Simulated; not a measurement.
# Nb2C3: one candidate of a structure search, part 2 of 3

Where does this trial cell of Nb2C3 go when cell and atoms are let free?

DFT PBE, scalar-relativistic, plane waves, PAW. Earlier steps stand in the parts before.

**4. Spin check on a coarse mesh**

The input, input.yaml:

```yaml
crystal:
  lattice:
    - [4.0352071723, 0.0, 0.0]
    - [0.0, 4.0352071723, 0.0]
    - [0.0, 0.0, 4.0352071723]
  atoms:
    - { symbol: Nb, position: [0.5, 0.5, 0.5], spin: 1.0 }
    - { symbol: Nb, position: [0.0, 0.0, 0.0], spin: 1.0 }
    - { symbol: C, position: [0.0, 0.5, 0.5] }
    - { symbol: C, position: [0.5, 0.0, 0.5] }
    - { symbol: C, position: [0.5, 0.5, 0.0] }
basis:
  ecutwfc: 420
kpoints:
  mp_grid: { grid: [4, 4, 4] }
hamiltonian:
  xc: pbe
scf:
  occupations: { method: gaussian, width: 0.1 }
  lower_state_search: "off"
output:
  forces: true
  stress: true
  eigenvalues: true
  populations: true
magnetization:
  spin_polarized: true
```

The run is started by

```sh
> dft run input.yaml --threads 1 --pin off --max-ram 2560MiB --backend cpu --events-out ev --progress --plain --runs-dir out
```

The log of the run, shortened:

```text
[...]
SCF converged after 19 iterations
Magnetization: 0.0000 μB (19.0000 up, 19.0000 down)
Absolute magnetization: 0.0000 μB (∫|ρ↑−ρ↓|, with the PAW one-centre terms)
Spin contamination: 0.0000 ħ² per cell (⟨S²⟩ above its minimum at these occupations)
[...]
        0.000000      -0.208156       0.000000
        0.000000       0.000000      -0.208156
  P = ⅓ Tr σ = -0.2082 GPa (-2.082 kbar)
--- Band table (eV; the first three rows and the last of 20) ---
[... band rows left out ...]
[...]
--- Löwdin populations: 5 sites ---
  site symbol       q [e]    m [muB]
     0     Nb     12.4312    -0.0000
     1     Nb     11.9702     0.0000
     2      C      4.4940     0.0000
     3      C      4.4940     0.0000
     4      C      4.4940     0.0000
  spilling = 0.003064 (of n_electrons = 38.000000)
```

It took 7 s on 1 thread of AMD EPYC (Zen 3), shared host; peak memory 0.34 GiB.

Per atom:

```tsv
atom	Löwdin electrons
Nb1	12.43
Nb2	11.97
C3	4.49
C4	4.49
C5	4.49
```

The same cell is solved with trial moments on Nb. The largest site moment that stays is 0.00 μB and the cell's total 0.00 μB. The workflow keeps spin only above 0.25 μB on a site, so the next run goes without spin.

**5. Final relaxation**

The end of the coarse run is made exact in the group found at a tolerance of 0.06 Å and reduced to its primitive cell.

The input, input.yaml:

```yaml
crystal:
  lattice:
    - [4.0352071723, 0.0, 0.0]
    - [0.0, 4.0352071723, 0.0]
    - [0.0, 0.0, 4.0352071723]
  atoms:
    - { symbol: Nb, position: [0.5, 0.5, 0.5] }
    - { symbol: Nb, position: [0.0, 0.0, 0.0] }
    - { symbol: C, position: [0.0, 0.5, 0.5] }
    - { symbol: C, position: [0.5, 0.0, 0.5] }
    - { symbol: C, position: [0.5, 0.5, 0.0] }
basis:
  ecutwfc: 420
kpoints:
  mp_grid: { grid: [10, 10, 10] }
hamiltonian:
  xc: pbe
scf:
  occupations: { method: gaussian, width: 0.1 }
output:
  forces: true
  stress: true
  eigenvalues: true
  write_density: true
  write_potential: true
  elf: true
  volumetric_format: npy
relax:
  adjacent_minimum: "off"
  f_tol: 0.01
  max_steps: 80
  cell: { stress_tol: 0.05 }
```

The run is started by

```sh
> dft run input.yaml --threads 1 --pin off --max-ram 2560MiB --backend cpu --events-out ev --progress --plain --runs-dir out
```

The log of the run, shortened:

```text
Warning: RAYON_NUM_THREADS=1 ignored (pool sized by the plan → 1); use --threads N
[...]
[... 4 set-up lines as earlier in the session ...]
[...]
Crystal: 5 atoms, lattice volume = 65.705 Å³
[...]
  cell:  # Å, volume = 65.7532 Å³
    - [4.036196211881604, -4.513898307157584e-36, 0.0]
    - [1.153551789606938e-35, 4.036196211881604, 0.0]
    - [8.024708101613482e-36, 0.0, 4.036196211881604]
  atoms:
    - { symbol: Nb, position: [0.5, 0.5, 0.5] }
    - { symbol: Nb, position: [1.2429207099792374e-35, 1.4915048519750847e-36, 3.380744331143526e-36] }
    - { symbol: C, position: [-1.0937702247817289e-35, 0.5, 0.5] }
    - { symbol: C, position: [0.5, 7.95469254386712e-36, 0.5] }
    - { symbol: C, position: [0.5, 0.5, -9.943365679833897e-38] }
```

Run time: 21 s. Hardware: 1 thread of AMD EPYC (Zen 3), shared host; peak memory 0.4 GiB.

Step by step:

```csv
step,energy from step 1 (eV/cell),largest force component (eV/Å),pressure (GPa),volume (Å³)
1,0.0000,0.0000,0.11,65.70
2,0.0001,0.0000,-0.01,65.75
3,0.0000,0.0000,-0.01,65.75
```

Step 1 is the start. Step 3 repeats the geometry before it on a plane-wave basis chosen anew for that cell, so its energy need not be comparable with the rows above.

|  | before | after | change |
| --- | --- | --- | --- |
| a (Å) | 4.035 | 4.036 | 0.0 % |
| b (Å) | 4.035 | 4.036 | 0.0 % |
| c (Å) | 4.035 | 4.036 | 0.0 % |
| volume (Å³/atom) | 13.14 | 13.15 | +0.1 % |
| shortest distance (Å) | 2.018 | 2.018 | 0.0 % |
| space group (0.01 Å) | Pm-3m | Pm-3m | same |

The run keeps the 48 symmetry operations of the start, so it could not have lowered the symmetry.

Density in a lattice plane of the grid's cell (edges 4.04 and 4.04 Å, at 0.500 of the third edge), which holds Nb and C.

Ten even steps from ' ' (0.07 e/Å³) to '@' (5.10 e/Å³):
```
                ..::::------::::..              
                ....::------::....              
                  ....::::::....                
                    ..........                  
                    ..........                  
                  ..::------::..                
........        ..--==******==--..        ......
::::::..........--++##@@@@@@##++--..........::::
::----::......::==##@@@@@@@@@@##==::......::----
------::::....::++%%@@@@@@@@@@%%++::....::::----
::----::......::==##@@@@@@@@@@##==::......::----
::::::..........--++##@@@@@@##++--..........::::
........        ..--==******==--..        ......
                  ..::------::..                
                    ..........                  
                    ..........                  
                  ....::::::....                
                ....::------::....              
                ..::::------::::..              
                ..::::------::::..              
```
Columns run along the first of these edges and rows up along the second, over one cell in 24 and 20 even steps from the bottom left corner. Atoms in the plane (fractional): Nb at (0.50, 0.50), C at (1.00, 0.50), C at (0.50, 1.00).

ELF in the same plane.

Ten even steps from '0' (0.06) to '9' (0.82):
```
000124689864246898642100
000113589998889998531100
111112468999999986421111
433222235667776653222233
666532111234443211123566
888753101345654310135788
889974213678887631247998
578985336888888863358987
137996458985458985469973
026996458973237985469962
137996458985458985469973
578985336888888863358987
889974213678887631247998
888753101345654310135788
666532111234443211123566
433222235667776653222233
111112468999999986421111
000113589998889998531100
000124689864246898642100
000124689741014798642100
```
Columns run along the first of these edges and rows up along the second, over one cell in 24 and 20 even steps from the bottom left corner. Atoms in the plane (fractional): Nb at (0.50, 0.50), C at (1.00, 0.50), C at (0.50, 1.00).

Both are smooth fields of the valence electrons: close to the nuclei they are not physical.

Maxima of ELF outside the ion cores: 0.84 in the shell around C, 0.6 Å from C.

(Part 2 of 3 ends here.)
